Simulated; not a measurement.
# Li3ZrN: one candidate of a structure search, part 3 of 3

Where does this trial cell of Li3ZrN go when cell and atoms are let free?

DFT PBE, scalar-relativistic, plane waves, PAW.

### Step 6. Changing settings: n_extra_bands 4, accuracy high, ecutwfc left out

input.yaml

```yaml
crystal:
  lattice:
    - [3.8273495115, 0.0, 0.0]
    - [0.0, 3.8273495115, 0.0]
    - [0.0, 0.0, 5.6616268943]
  atoms:
    - { symbol: Li, position: [0.0, 0.5, 0.0] }
    - { symbol: Li, position: [0.5, 0.0, 0.0] }
    - { symbol: Li, position: [0.0, 0.0, 0.0] }
    - { symbol: Zr, position: [0.0, 0.0, 0.5], spin: 1.19 }
    - { symbol: "N", position: [0.5, 0.5, 0.0], spin: -0.13 }
kpoints:
  mp_grid: { grid: [10, 10, 8] }
hamiltonian:
  xc: pbe
scf:
  occupations: { method: gaussian, width: 0.1 }
  n_extra_bands: 4
output:
  forces: true
  eigenvalues: true
  stress: true
magnetization:
  spin_polarized: true
accuracy: high
```

The run is started by

```console
dft run input.yaml --threads 1 --pin off --max-ram 2560MiB --backend cpu --events-out ev --progress --plain --runs-dir out
```

Log:

```text
Warning: the band count 17 (scf.n_extra_bands) hosts the net moment |M| = 1.0600 μB (N_el = 26) but caps the reachable moment at 2·n_bands − N_el = 8.0000 μB, below the 19 bands that the automatic rule leaves for it — a moment growing past the seed, or the majority channel's smearing tail, pins there with fewer empty majority states than that count leaves; raise or omit scf.n_extra_bands unless the cap is intended
Warning: RAYON_NUM_THREADS=1 ignored (pool sized by the plan → 1); use --threads N
scf.n_extra_bands = 4 over 13 filled bands (N_el = 26.0): the run solves 17 bands
Engine: dft, x86_64-unknown-linux-gnu
Pseudopotentials: kind: paw
Pseudopotential: Li, paw, valence charge 3, recommended cutoff 420 eV (normal), Li.paw
Pseudopotential: Zr, paw, valence charge 12, recommended cutoff 420 eV (normal), Zr.paw
Pseudopotential: N, paw, valence charge 5, recommended cutoff 420 eV (normal), N.paw
Functional definition: PBE
  parameter kappa = 0.804
  parameter beta = 0.06672455060314922
  exchange = pbe_x(kappa = kappa, mu = beta*pi^2/3)
  correlation = pbe_c(beta = beta)
Crystal: 5 atoms, lattice volume = 82.935 Å³
Basis set: ecut = 420 eV, 1603 PW (Γ), exchange–correlation on 60×60×90 points (8 copies of the dense FFT grid, shifted against one another)
Bands: 17, of which v1, the nominal top of the filled ones, is band 13 counted from 1 (12 counted from 0)
Symmetry: 16 space group operations
Space group: P4/mmm (ITA 123), of the structure as read, at distance tolerance 4.4e-5 Å
Magnetic group: BNS 123.339 (UNI 999), of the structure as read, at distance tolerance 4.4e-5 Å
k-points: 105 of 800
Non-local potential: Li, projectors of the file, l = 0: 3, l = 1: 2, l = 2: 1
Non-local potential: Zr, projectors of the file, l = 0: 3, l = 1: 2, l = 2: 2, l = 3: 2
Non-local potential: N, projectors of the file, l = 0: 2, l = 1: 2, l = 2: 1
PAW form: soft (Blöchl's): semilocal exchange-correlation on the pseudo side does not see the compensation charge
PAW one-centre angular grid: Li, 110 points (default); XC on 64 Gauss nodes
PAW one-centre angular grid: Zr, 590 points (default); XC on 64 Gauss nodes
PAW one-centre angular grid: N, 110 points (default); XC on 64 Gauss nodes
Initial density: superposition of atomic densities (chi_scale 0.1, normalization cell, long waves kept (reshape's long-wave potential 0.24 eV rms))
Starting moments: Σ|m| = 1.32 μB on 2 of 5 sites
Initial wavefunctions: pseudopotential atomic-orbital guess
Functional: x = pbe(κ = 0.804, μ = 0.2195149727645171), c = pbe(β = 0.06672455060314922)
SCF iter   1: F=—  HF=-5177.321985 eV  |F-HF|=—  |Δ(HF+E_count)|=         —  Δρ=2.83e-2 (↑2.77e-2 ↓2.83e-2)  dr2=4.93e0  dr2_m=2.90e-2  M=1.107 μB ∫|m|=1.181 μB  β_m=0.30  ethr=3.10e-3  ⟨swp⟩=5.2  Hψ=16911  notcnv=0
Mixer restart at iter 1: flushing history
preconditioner: auto → Kerker (q_TF=auto, 2.249 Å⁻¹)  [metal: Δε(μ)=0.005 eV  Ē_g=4.931 eV  σ=0.100 eV  W_gap=0.03  n_scr=16 (ndim 8)  ℏωp=14.1 eV  f_vac=0.000  D(μ)=3.72/eV (n_scr^D=36)]
spin=Collinear: Kerker preconditioning applied to the charge; magnetization (m = ρ↑ − ρ↓) channel mixes plain (no charge-response kernel on spin).
SCF iter   2: F=—  HF=-5176.398941 eV  |F-HF|=—  |Δ(HF+E_count)|=   9.23e-1  Δρ=1.73e-2 (↑1.73e-2 ↓1.66e-2)  dr2=2.27e0  dr2_m=1.28e-2  M=1.280 μB ∫|m|=1.356 μB  β_m=0.51  ethr=3.10e-3  ⟨swp⟩=2.0  Hψ=7062  notcnv=0
SCF iter   3: F=—  HF=-5176.612140 eV  |F-HF|=—  |Δ(HF+E_count)|=   2.13e-1  Δρ=8.33e-3 (↑7.95e-3 ↓8.33e-3)  dr2=8.05e-1  dr2_m=7.03e-3  M=1.581 μB ∫|m|=1.692 μB  β_m=0.76  ethr=3.10e-3  ⟨swp⟩=2.2  Hψ=6043  notcnv=0
SCF iter   4: F=—  HF=-5176.372460 eV  |F-HF|=—  |Δ(HF+E_count)|=   2.40e-1  Δρ=9.51e-3 (↑9.51e-3 ↓7.75e-3)  dr2=1.84e-1  dr2_m=9.10e-3  M=1.948 μB ∫|m|=2.166 μB  β_m=0.86  ethr=3.10e-3  ⟨swp⟩=2.1  Hψ=7399  notcnv=0  defer=2
SCF iter   5: F=—  HF=-5176.688759 eV  |F-HF|=—  |Δ(HF+E_count)|=   3.16e-1  Δρ=2.22e-3 (↑2.22e-3 ↓1.75e-3)  dr2=1.01e-2  dr2_m=1.38e-3  M=1.957 μB ∫|m|=2.210 μB  β_m=0.93  ethr=7.06e-4  ⟨swp⟩=2.0  Hψ=6988  notcnv=0  defer=6
SCF iter   6: F=—  HF=-5176.693397 eV  |F-HF|=—  |Δ(HF+E_count)|=   4.64e-3  Δρ=1.07e-3 (↑1.07e-3 ↓5.13e-4)  dr2=1.91e-3  dr2_m=2.49e-4  M=1.976 μB ∫|m|=2.270 μB  β_m=0.96  ethr=3.89e-5  ⟨swp⟩=2.1  Hψ=5297  notcnv=0  defer=8
SCF iter   7: F=—  HF=-5176.694302 eV  |F-HF|=—  |Δ(HF+E_count)|=   9.04e-4  Δρ=3.04e-4 (↑1.72e-4 ↓3.04e-4)  dr2=1.49e-4  dr2_m=2.45e-5  M=1.981 μB ∫|m|=2.294 μB  β_m=0.98  ethr=7.36e-6  ⟨swp⟩=2.0  Hψ=4722  notcnv=0  defer=9
SCF iter   8: F=—  HF=-5176.694424 eV  |F-HF|=—  |Δ(HF+E_count)|=   1.22e-4  Δρ=1.11e-4 (↑4.79e-5 ↓1.11e-4)  dr2=1.38e-5  dr2_m=3.34e-6  M=1.985 μB ∫|m|=2.308 μB  β_m=0.99  ethr=5.72e-7  ⟨swp⟩=2.0  Hψ=4897  notcnv=0  defer=9
SCF iter   9: F=—  HF=-5176.694469 eV  |F-HF|=—  |Δ(HF+E_count)|=   4.48e-5  Δρ=2.45e-5 (↑2.45e-5 ↓2.45e-5)  dr2=1.69e-6  dr2_m=1.63e-7  M=1.986 μB ∫|m|=2.312 μB  β_m=1.00  ethr=5.32e-8  ⟨swp⟩=2.1  Hψ=6199  notcnv=0  defer=9
SCF iter  10: F=—  HF=-5176.694470 eV  |F-HF|=—  |Δ(HF+E_count)|=   1.72e-6  Δρ=6.66e-6 (↑4.29e-6 ↓6.66e-6)  dr2=8.14e-8  dr2_m=9.48e-9  M=1.986 μB ∫|m|=2.312 μB  β_m=1.00  ethr=6.52e-9  ⟨swp⟩=2.0  Hψ=4705  notcnv=0  defer=9
SCF iter  11: F=—  HF=-5176.694471 eV  |F-HF|=—  |Δ(HF+E_count)|=   2.07e-7  Δρ=5.96e-6 (↑5.96e-6 ↓4.99e-6)  dr2=1.68e-7  dr2_m=2.18e-9  M=1.986 μB ∫|m|=2.312 μB  β_m=1.00  ethr=3.13e-10  ⟨swp⟩=2.1  Hψ=5688  notcnv=0  defer=9
iter 12 met the thresholds in force, and the SCF goes on for the forces or the stress (scf.convergence.dr2_threshold)
SCF iter  12: F=-5176.694471 eV  HF=-5176.694471 eV  |F-HF|=1.96e-10  |Δ(HF+E_count)|=   4.11e-9  Δρ=5.59e-7 (↑5.03e-7 ↓5.59e-7)  dr2=7.95e-10  dr2_m=7.56e-11  M=1.986 μB ∫|m|=2.312 μB  β_m=1.00  ethr=3.13e-10  ⟨swp⟩=2.4  Hψ=11918  notcnv=0
SCF iter  13: F=—  HF=-5176.694471 eV  |F-HF|=—  |Δ(HF+E_count)|=  5.25e-10  Δρ=2.18e-7 (↑1.48e-7 ↓2.18e-7)  dr2=1.01e-10  dr2_m=8.66e-12  M=1.986 μB ∫|m|=2.312 μB  β_m=1.00  ethr=3.06e-12  ⟨swp⟩=2.1  Hψ=4999  notcnv=0
SCF iter  14: F=—  HF=-5176.694471 eV  |F-HF|=—  |Δ(HF+E_count)|=  4.37e-11  Δρ=3.84e-8 (↑2.82e-8 ↓3.84e-8)  dr2=3.52e-12  dr2_m=2.80e-13  M=1.986 μB ∫|m|=2.312 μB  β_m=1.00  ethr=1.00e-12  ⟨swp⟩=2.0  Hψ=4501  notcnv=0
SCF iter  15: F=-5176.694471 eV  HF=-5176.694471 eV  |F-HF|=9.09e-13  |Δ(HF+E_count)|=  1.82e-12  Δρ=1.75e-8 (↑1.74e-8 ↓1.75e-8)  dr2=1.50e-12  dr2_m=4.43e-14  M=1.986 μB ∫|m|=2.312 μB  ethr=1.00e-12  ⟨swp⟩=2.0  Hψ=10691  notcnv=0
SCF 1 converged in 15 iterations: F = -5176.694471 eV  dr2 = 1.50e-12
the search or the solves at the SCF's close seem to have found levels that the self-consistency loop had missed (the run counts 2). By its estimate they hold under 1e-12 electrons; where the run keeps them, the occupations were computed again with them
SCF converged after 15 iterations
Magnetization: 1.9856 μB (13.9928 up, 12.0072 down)
Absolute magnetization: 2.3119 μB (∫|ρ↑−ρ↓|, with the PAW one-centre terms)
Spin contamination: 0.0653 ħ² per cell (⟨S²⟩ above its minimum at these occupations)
Per-site moments (μB) at R_I (Å): [(0.0061696802160913075, 0.789390836746875), (0.006169680216091405, 0.789390836746875), (0.02000111552766542, 0.789390836746875), (1.0416850076994804, 1.1677105469493751), (-0.11874472865235258, 0.789390836746875)]
Free energy (F): -5176.694471 eV
Harris-Foulkes:  -5176.694471 eV  (|F-HF|=9.09e-13)
Internal energy: -5176.686560 eV  (E = F + TS)
E sigma→0 (E₀):  -5176.690516 eV
Entropy (-TS):   -0.007910 eV (-1.582 meV/atom)
Fermi energy:    5.461630 eV
--- Per-component energies (eV) ---
  E_band       = -449.736317
  E_kinetic    = 521.564083
  E_local      = -1517.800493  (includes V_loc(G=0)·N_el)
  E_nonlocal   = 29.891389
  E_hartree    = 478.524096
  E_xc         = -250.111233
  E_vxc        = -303.628221  (∫ρ·V_xc dr)
  E_paw        = -3143.955891  (= ΣΔE_a)
  E_vpaw       = -136.811339  (= ΣTr[D̂ρ^β])
  E_aug_tail   = 0.000080  (compensation charges beyond the density's cutoff)
  E_ewald      = -1294.798591
  E_smearing   = -0.007910  (= −TS)
  E_closure    = 0.000000  (closes the sum)
  Σ components = -5176.694471   (vs F -5176.694471, Δ=0.00e0)
--- Forces (eV/Å), atoms counted from 1 ---
  atom   1  Li    -0.00000000    -0.00000000     0.00000000
  atom   2  Li     0.00000000    -0.00000000    -0.00000000
  atom   3  Li    -0.00000000     0.00000000     0.00000000
  atom   4  Zr     0.00000000     0.00000000     0.00000000
  atom   5  N      0.00000000    -0.00000000    -0.00000000
  max |Σ_I F_I| component: 6.23e-29 eV/Å
--- Stress (GPa, compression-positive) ---
        0.035206       0.000000      -0.000000
        0.000000       0.035206       0.000000
       -0.000000       0.000000       0.016239
  P = ⅓ Tr σ = 0.0289 GPa (0.289 kbar)
--- Band table (eV; the first three rows and the last of 210) ---
  k-point 0 ↑: bands = ["-44.8225", "-42.7135", "-40.2162", "-40.2033", "-22.8568", "-22.8568", "-22.7871", "-7.1298", "2.0714", "2.5718", "2.5718", "2.5921", "4.1302", "4.3354", "6.2479", "6.2479", "6.9504"]
  k-point 1 ↑: bands = ["-44.8224", "-42.7136", "-40.2162", "-40.2033", "-22.8568", "-22.8568", "-22.7868", "-7.1272", "1.7048", "2.5609", "2.5609", "3.0478", "4.1272", "4.3469", "6.2643", "6.2643", "6.9512"]
  k-point 2 ↑: bands = ["-44.8223", "-42.7138", "-40.2162", "-40.2033", "-22.8568", "-22.8568", "-22.7861", "-7.1208", "1.2891", "2.5353", "2.5353", "3.6689", "4.1198", "4.4405", "6.3031", "6.3031", "6.9531"]
  k-point 104 ↓: bands = ["-44.0941", "-42.6407", "-40.2200", "-40.2200", "-22.0830", "-22.0830", "-21.9121", "-7.5734", "2.7591", "2.7591", "3.5765", "5.3827", "6.0756", "6.0852", "6.4548", "6.4548", "7.6561"]
```

It took 14 s on 1 thread of AMD EPYC 9R45 (Zen 5), shared host; peak memory 0.58 GiB.

| run | ending | energy change | pressure (GPa) | gap (eV) | abs. moment (μB) | force (eV/Å) | cycles | time |
| --- | --- | --- | --- | --- | --- | --- | --- | --- |
| step 5 | converged | 0 | 0.0 | 0.00 | 2.31 | 0.00 | - | 52 s |
| variant | converged | 0.0 meV/atom | 0.0 | 0.00 | 2.31 | 0.00 | 15 | 14 s |

Changing the band count and accuracy level leaves the energy as it was (0.0 meV/atom).

### Step 7. What came out

What follows sums up all 3 parts. Changes of volume or cell count from the first structure of part 1.

| quantity | value |
| --- | --- |
| symmetry at the end (tolerance 0.05 Å) | space group P4/mmm (No. 123) |
| conventional cell | a = 3.827 Å, b = 3.827 Å, c = 5.662 Å, α = 90.00°, β = 90.00°, γ = 90.00° |
| volume | 16.59 Å³/atom |
| energy over the elements (uncorrected; H, N, O, F and Cl as molecules) | +1.04 eV/atom |
| gap on the mesh | none (metal) |
| total moment | 1.99 μB/cell |

In words: The space group P4/mmm (No. 123) is kept, and the volume per atom grows by 16.2 % from the first guess. With a positive formation energy it can't be a ground state. No finished test with a distortion of lower symmetry is shown, so the end may be a saddle point. Other magnetic orders were not searched.
